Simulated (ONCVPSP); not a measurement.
**An ONCV potential for cobalt, from input to tests**

Task: generate the file, and judge it by its errors in other configurations, its logarithmic derivatives, its ghosts and its cutoff.

Program: ONCVPSP 4.0.1.1 (patched build). Reference atom: PBE, scalar-relativistic, spherical and spin-unpolarised. All values are calculated.

### 1 The atom and the settings

Typed settings, in words:

```json
{
 "element": "cobalt (Co, Z = 27)",
 "type": "optimised norm-conserving Vanderbilt (ONCV)",
 "frozen core": "[Ne]",
 "valence charge": "17",
 "reference configuration": "3s2 3p6 3d7 4s2",
 "partial waves": "3s+4s: rc 1.50 bohr, ncon 3, nbas 6, qcut 7.6 1/bohr, 2 projectors; 3p: rc 0.90 bohr, ncon 4, nbas 7, qcut 9.1 1/bohr, 1 projector; 3d: rc 0.85 bohr, ncon 4, nbas 7, qcut 10.2 1/bohr, 2 projectors, debl 1.2 Ha",
 "local potential": "polynomial inside 0.55 bohr (lpopt 1, dvloc0 0 Ha)",
 "core correction": "Teter function, fcfact 2, rcfact 1.55"
}
```

An earlier all-electron run gives the scale for the radii.

All-electron outer shells of the reference configuration (PBE, scalar-relativistic, ld1.x):

| shell | level (eV) | outermost node (bohr) | outermost maximum (bohr) |
| --- | --- | --- | --- |
| 2p | -769.94 | – | 0.17 |
| 3s | -102.40 | 0.31 | 0.66 |
| 3p | -65.64 | 0.28 | 0.68 |
| 3d | -8.20 | – | 0.66 |
| 4s | -5.47 | 0.96 | 2.32 |
| 4p | -1.28 | 1.05 | 3.25 |

### 2 Generating the potential

Co.dat reads:

```
# ATOM AND REFERENCE CONFIGURATION
# atsym  z   nc   nv     iexc    psfile
  Co 27.00    3    4        4      upf
#
#   n    l    f
    1    0    2.00
    2    0    2.00
    2    1    6.00
    3    0    2.00
    3    1    6.00
    3    2    7.00
    4    0    2.00
#
# PSEUDOPOTENTIAL AND OPTIMIZATION
# lmax
    2
#
#   l,   rc,      ep,       ncon, nbas, qcut
    0    1.50    0.00    3    6    7.60
    1    0.90    0.00    4    7    9.10
    2    0.85    0.00    4    7   10.20
#
# LOCAL POTENTIAL
# lloc, lpopt,  rc(5),   dvloc0
    4    1    0.55    0.00
#
# VANDERBILT-KLEINMAN-BYLANDER PROJECTORs
# l, nproj, debl
    0    2    0.30
    1    1    2.40
    2    2    1.20
#
# MODEL CORE CHARGE
# icmod, fcfact, rcfact
    3    2.00    1.55
#
# LOG DERIVATIVE ANALYSIS
# epsh1, epsh2, depsh
   -5.00    5.00    0.04
#
# OUTPUT GRID
# rlmax, drl
    6.00    0.01
#
# TEST CONFIGURATIONS
# ncnf
    4
# nvcnf
#   n    l    f
    4
    3    0    2.00
    3    1    6.00
    3    2    7.00
    4    0    1.00
#
    4
    3    0    2.00
    3    1    6.00
    3    2    7.00
    4    0    0.00
#
    4
    3    0    2.00
    3    1    6.00
    3    2    6.00
    4    0    0.00
#
    4
    3    0    2.00
    3    1    6.00
    3    2    8.00
    4    0    0.00
#
```

On the command line:

```sh
oncvpsp.x < Co.dat > Co.out
```

Output in Co.out (without the consistency checks and plot data):

```text
ONCVPSP  (Optimized Norm-Conservinng Vanderbilt PSeudopotential)
scalar-relativistic version 4.0.1.1, modified

#   n    l    f        energy (Ha)
    1    0    2.00    -2.7904129E+02
    2    0    2.00    -3.3037771E+01
    2    1    6.00    -2.8294827E+01
    3    0    2.00    -3.7633027E+00
    3    1    6.00    -2.4121014E+00
    3    2    7.00    -3.0149814E-01
    4    0    2.00    -2.0102196E-01

Reference configufation results
  iterations    28
  all-electron total energy (Ha)   -1.39314596D+03

Begin loop to  construct optimized pseudo wave functions
and semi-local pseudopoentials for all angular momenta

Calculating optimized projector #   1

 for l=   0

    Fraction of norm inside rc  0.980170
    Optimizing pswf for qcut=   7.59 a_B^-1,  ecut=  28.83 Ha
    Residual kinetic energy error=  1.10D-06 Ha

    Energy error per electron        Cutoff
         Ha          eV             Ha
         0.01000     0.27211       10.94
         0.00100     0.02721       14.18
         0.00010     0.00272       16.79
         0.00001     0.00027       19.52

Calculating optimized projector #   2

 for l=   0

    Fraction of norm inside rc  0.070512
    Optimizing pswf for qcut=   7.59 a_B^-1,  ecut=  28.83 Ha
    Residual kinetic energy error=  2.94D-06 Ha

    Energy error per electron        Cutoff
         Ha          eV             Ha
         0.01000     0.27211        7.64
         0.00100     0.02721       10.79
         0.00010     0.00272       15.05
         0.00001     0.00027       25.69

Calculating optimized projector #   1

 for l=   1

    Fraction of norm inside rc  0.653600
    Optimizing pswf for qcut=   9.12 a_B^-1,  ecut=  41.58 Ha
    Residual kinetic energy error=  3.82D-04 Ha

    Energy error per electron        Cutoff
         Ha          eV             Ha
         0.01000     0.27211       27.66
         0.00100     0.02721       34.98
         0.00010     0.00272      147.44
         0.00001     0.00027      186.76

   Wellstate for l =  2  n =  4
     eigenvalue =   0.8985
     asymptotic potential =   1.3985
     half-point radius =  3.2363

Calculating optimized projector #   1

 for l=   2

    Fraction of norm inside rc  0.449804
    Optimizing pswf for qcut=  10.21 a_B^-1,  ecut=  52.16 Ha
    Residual kinetic energy error=  1.08D-01 Ha

    Energy error per electron        Cutoff
         Ha          eV             Ha
         0.01000     0.27211      190.88
         0.00100     0.02721      238.21
         0.00010     0.00272      315.61
         0.00001     0.00027      444.47

Calculating optimized projector #   2

 for l=   2

    Fraction of norm inside rc  0.083281
    Optimizing pswf for qcut=  10.21 a_B^-1,  ecut=  52.16 Ha
    Residual kinetic energy error=  2.69D-02 Ha

    Energy error per electron        Cutoff
         Ha          eV             Ha
         0.01000     0.27211       60.52
         0.00100     0.02721      246.84
         0.00010     0.00272      326.46
         0.00001     0.00027      426.18

Construct Vanderbilt / Kleinmman-Bylander projectors

B matrix Hermiticity error, ll=   0
   1   2    3.5063E-04

  Orthonormal projector coefficients  1.9497E+01  1.8996E+00

B matrix Hermiticity error, ll=   2
   1   2    1.3823E-04

  Orthonormal projector coefficients -1.3432E+02 -9.7530E+00

Model core correction analysis
  based on d2Exc/dn_idn_j

d2excae - all-electron derivatives

   -4.339375D-02   -4.017488D-02   -2.886895D-02   -1.929596D-03
   -4.017511D-02   -3.846471D-02   -2.849927D-02   -2.298839D-03
   -2.886939D-02   -2.849953D-02   -2.608453D-02   -6.826850D-03
   -1.929424D-03   -2.298500D-03   -6.825291D-03   -3.164991D-02

d2excps - pseudofunction derivatives with no core correction

   -5.559657D-02   -4.067121D-02   -3.090441D-02   -2.912353D-03
   -4.067291D-02   -3.954526D-02   -3.148182D-02   -2.287944D-03
   -3.090503D-02   -3.148202D-02   -2.827474D-02   -6.866534D-03
   -2.913004D-03   -2.287600D-03   -6.864982D-03   -3.171485D-02

rms 2nd derivative error    3.385502E-03

rmatch, rhocmatch    0.3873   55.5853

Teter function model core charge with specified parameters

d2excps - pseudofunction derivatives with core correction

   -4.176963D-02   -3.734231D-02   -2.918654D-02   -2.001390D-03
   -3.734224D-02   -3.773739D-02   -3.016776D-02   -2.081815D-03
   -2.918666D-02   -3.016795D-02   -2.717148D-02   -6.767745D-03
   -2.001206D-03   -2.081461D-03   -6.766187D-03   -3.165479D-02

rms 2nd derivative error    1.281536E-03

Pseudoatom total energy -146.117812

Diagnostic tests using Vanderbilt-Kleinman-Bylander pseudopotentials
  1 or more projectors used as specified by nproj input data

   l    rcore       rmatch      e in        delta e   norm test  slope test

   0   1.5058780   1.5515998  -3.7633027   0.0000059   1.0002050   1.0001790
   0   1.5058780   1.5515998  -0.2010220   0.0000056   1.0000408   1.0000101

   1   0.9002507   0.9275842  -2.4121014  -0.0000616   0.9999927   1.0000423

   2   0.8530640   0.8789649  -0.3014981   0.0000250   1.0001315   1.0001121
   2   0.8530640   0.8789649   0.8985019   0.0000040   1.0003395   1.0003395

 Testing for bound ghosts
   n   l    E NL Schr. Eq   E Basis Diag.   E Cutoff

   1   0       -3.763297       -3.762844     56.97
   2   0       -0.201016       -0.131682     56.97

   2   1       -2.412163       -2.409559    190.27

   3   2       -0.301473       -0.244874    353.65

 Testing for highly-localized positive-energy ghosts
       l    <radius>/rc     E Basis Diag.   E Cutoff

       0        0.824216        6.702745     56.97  WARNING - GHOST(+)

       2        0.552106      107.430898    353.65  WARNING - GHOST(+)

Test configuration 0

   n   l     f        eae           eps        diff
   1   0  2.0000 -279.04129361
   2   0  2.0000  -33.03777093
   2   1  6.0000  -28.29482653
   3   0  2.0000   -3.76330270   -3.76329679    5.91D-06
   3   1  6.0000   -2.41210144   -2.41216304   -6.16D-05
   3   2  7.0000   -0.30149814   -0.30147312    2.50D-05
   4   0  2.0000   -0.20102196   -0.20101632    5.64D-06

    Total energies and differences
      AE_ref= -1.39314596D+03  AE_tst= -1.39314596D+03  dif=  0.00D+00
      PS_ref= -1.46117812D+02  PS_tst= -1.46117812D+02  dif=  5.68D-13
      PSP excitation error= -5.68D-13

Test configuration 1

   n   l     f        eae           eps        diff
   1   0  2.0000 -279.36759378
   2   0  2.0000  -33.35691557
   2   1  6.0000  -28.61456758
   3   0  2.0000   -4.08745788   -4.08736336    9.45D-05
   3   1  6.0000   -2.73676600   -2.73676231    3.68D-06
   3   2  7.0000   -0.62324404   -0.62330331   -5.93D-05
   4   0  1.0000   -0.46903058   -0.46899859    3.20D-05

    Total energies and differences
      AE_ref= -1.39314596D+03  AE_tst= -1.39281409D+03  dif=  3.32D-01
      PS_ref= -1.46117812D+02  PS_tst= -1.45785928D+02  dif=  3.32D-01
      PSP excitation error= -1.62D-05

Test configuration 2

   n   l     f        eae           eps        diff
   1   0  2.0000 -279.74961545
   2   0  2.0000  -33.72818336
   2   1  6.0000  -28.98672406
   3   0  2.0000   -4.46431717   -4.46437517   -5.80D-05
   3   1  6.0000   -3.11384592   -3.11383403    1.19D-05
   3   2  7.0000   -0.99457889   -0.99481965   -2.41D-04

    Total energies and differences
      AE_ref= -1.39314596D+03  AE_tst= -1.39219723D+03  dif=  9.49D-01
      PS_ref= -1.46117812D+02  PS_tst= -1.45169058D+02  dif=  9.49D-01
      PSP excitation error= -3.00D-05

Test configuration 3

   n   l     f        eae           eps        diff
   1   0  2.0000 -280.48161099
   2   0  2.0000  -34.48219464
   2   1  6.0000  -29.73874515
   3   0  2.0000   -5.17238321   -5.17627890   -3.90D-03
   3   1  6.0000   -3.81319088   -3.81372866   -5.38D-04
   3   2  6.0000   -1.65982375   -1.65956678    2.57D-04

    Total energies and differences
      AE_ref= -1.39314596D+03  AE_tst= -1.39087905D+03  dif=  2.27D+00
      PS_ref= -1.46117812D+02  PS_tst= -1.43850720D+02  dif=  2.27D+00
      PSP excitation error= -1.82D-04

Test configuration 4

   n   l     f        eae           eps        diff
   1   0  2.0000 -279.16339269
   2   0  2.0000  -33.12866198
   2   1  6.0000  -28.38863049
   3   0  2.0000   -3.88133864   -3.87992981    1.41D-03
   3   1  6.0000   -2.53639014   -2.53578344    6.07D-04
   3   2  8.0000   -0.44989369   -0.44989975   -6.06D-06

    Total energies and differences
      AE_ref= -1.39314596D+03  AE_tst= -1.39290814D+03  dif=  2.38D-01
      PS_ref= -1.46117812D+02  PS_tst= -1.45880128D+02  dif=  2.38D-01
      PSP excitation error=  1.34D-04
```

It took 4.3 s on 1 thread of Neoverse-N1, shared host.

All-electron and pseudo partial waves u(r) = r·R(r), from the program's wave files:

```
r (bohr)    3p AE   3p PS
   0.075  -0.4524  0.0391
   0.150  -0.6140  0.1507
   0.225  -0.3406  0.3194
   0.300   0.0966  0.5203
   0.375   0.5148  0.7243
   0.450   0.8377  0.9066
   0.525   1.0486  1.0497
   0.600   1.1604  1.1436
   0.675   1.1939  1.1823
   0.750   1.1722  1.1687
   0.825   1.1145  1.1142
   0.900   1.0355  1.0356
   0.975   0.9460  0.9460
   1.050   0.8531  0.8531
   1.125   0.7617  0.7617
   1.200   0.6749  0.6749
   1.275   0.5943  0.5943
   1.350   0.5207  0.5207
   1.425   0.4543  0.4543
   1.500   0.3951  0.3951
   1.575   0.3426  0.3426
   1.650   0.2964  0.2964
   1.725   0.2560  0.2560
   1.800   0.2206  0.2206
   1.875   0.1899  0.1899
   1.950   0.1633  0.1633
```

Densities times 4π (e/bohr³); a dash where the program caps the true core:

```
r (bohr)  pseudo valence  true core  model core
   0.075           20.46          –       105.8
   0.225           34.11          –       70.86
   0.375           54.09      67.75       30.73
   0.525           58.72      5.958       7.909
   0.675           39.44     0.4886      0.9655
   0.825           22.82    0.03944     0.02264
   0.975           12.56   0.003192     0.00215
   1.125           6.788  0.0002625     0.00038
   1.275           3.741  2.205e-05    8.53e-05
   1.425            2.16  1.869e-06   2.561e-05
   1.575           1.329   1.75e-07     8.2e-06
   1.725          0.8731          0   3.262e-06
   1.875          0.6091          0           0
```

### 3 The configuration tests of the same run

Excitation and ionisation energies from 3s2 3p6 3d7 4s2, with the error of the potential.

| valence configuration | charge | ΔE all-electron (eV) | error AE − PS (meV) |
| --- | --- | --- | --- |
| 3s2 3p6 3d7 4s1 | +1 | 9.031 | -0.4 |
| 3s2 3p6 3d7 4s0 | +2 | 25.816 | -0.8 |
| 3s2 3p6 3d6 4s0 | +3 | 61.686 | -5.0 |
| 3s2 3p6 3d8 4s0 | +1 | 6.471 | +3.6 |

### 4 Scattering by logarithmic derivatives

Taken from the files of the generation run. The phase is arctan(r·R′/R) of the radial function R, unwrapped, with energies in Ha. A pole is an energy at which the radial function vanishes at the test radius. The pseudo phase is shifted by a multiple of π to meet the all-electron one at the reference energy. Levels narrower than the energy grid can be missing from the poles. The last column is the largest difference on the grid between −0.5 and +0.5 Ha.

```tsv
channel	radius (bohr)	reference (Ha)	poles AE	poles PS	window around the reference with phases within 0.05 rad (Ha)	largest difference near zero (rad)
s	1.52	-0.20	-3.54	-3.54	the whole range	0.000
p	0.91	-2.41	2.08	1.91	the whole range	0.004
d	0.86	-0.30	4.02	4.01	the whole range	0.000
```

Phases (rad) along the scan:

```
E (Ha)    p AE    p PS    d AE    d PS
 -4.96   0.007  -0.004   0.858   0.857
 -4.48  -0.275  -0.283   0.778   0.777
 -4.00  -0.543  -0.548   0.676   0.675
 -3.52  -0.769  -0.771   0.543   0.543
 -3.04  -0.945  -0.946   0.371   0.370
 -2.56  -1.079  -1.080   0.152   0.152
 -2.08  -1.183  -1.183  -0.106  -0.106
 -1.60  -1.264  -1.264  -0.379  -0.379
 -1.12  -1.328  -1.329  -0.630  -0.630
 -0.64  -1.381  -1.383  -0.838  -0.838
 -0.16  -1.426  -1.429  -1.001  -1.001
  0.32  -1.464  -1.468  -1.128  -1.128
  0.80  -1.497  -1.502  -1.226  -1.226
  1.28  -1.527  -1.533  -1.305  -1.305
  1.76  -1.554  -1.562  -1.370  -1.370
  2.24  -1.579  -1.589  -1.424  -1.424
  2.72  -1.602  -1.615  -1.470  -1.470
  3.20  -1.624  -1.640  -1.510  -1.511
  3.68  -1.646  -1.665  -1.547  -1.547
  4.16  -1.667  -1.691  -1.580  -1.581
  4.64  -1.689  -1.718  -1.612  -1.613
```

### 5 Plane-wave cutoff and ghosts

Read off the output, the cutoffs (Ha) at which the residual kinetic energy of the hardest occupied pseudo-wave falls to 1 and 0.1 mHa per electron: 238 Ha and 316 Ha.

The program's own ghost test: no bound ghost flagged; GHOST(+) flagged for s at 182.4 eV, d at 2923.3 eV.

Cutoff (Ha) at which the first wave of each channel reaches a given error (Ha per electron):

```
  error     s      p      d
1.0e-02  10.9   27.7  190.9
3.2e-03  12.7   31.2  219.7
1.0e-03  14.2   35.0  238.2
3.2e-04  15.6   54.3  254.8
1.0e-04  16.8  147.4  315.6
3.2e-05  18.0  171.4  352.3
1.0e-05  19.5  186.8  444.5
```

### 6 Outcome

```
                                                quantity                          value
  cutoffs for 1 and 0.1 mHa per electron, occupied waves              238 Ha and 316 Ha
                                            bound ghosts                     none found
                                          GHOST(+) flags      s at 182 eV, d at 2923 eV
                            largest test error (AE − PS)  -5.0 meV, for 3s2 3p6 3d6 4s0
largest phase difference near zero energy, channels read                      0.004 rad
 rms error of d²Exc/dn², without and with the model core              3.39 and 1.28 mHa
```

What this shows: The worst unpolarised test, 3s2 3p6 3d6 4s0, is off by 5.0 meV on 61.7 eV; by total energies transferability rates as very good. The potential is very hard: the looser tolerance needs 238 Ha. At the looser tolerance the 3d wave is the slowest; 3p needs 35 Ha. The program's ghost test flags no bound state. Near zero energy the phases of the channels with partial waves agree within 0.004 rad. The program also flags highly localised states, GHOST(+) (s, d). These are tests on the free atom; a crystal test is still owed.
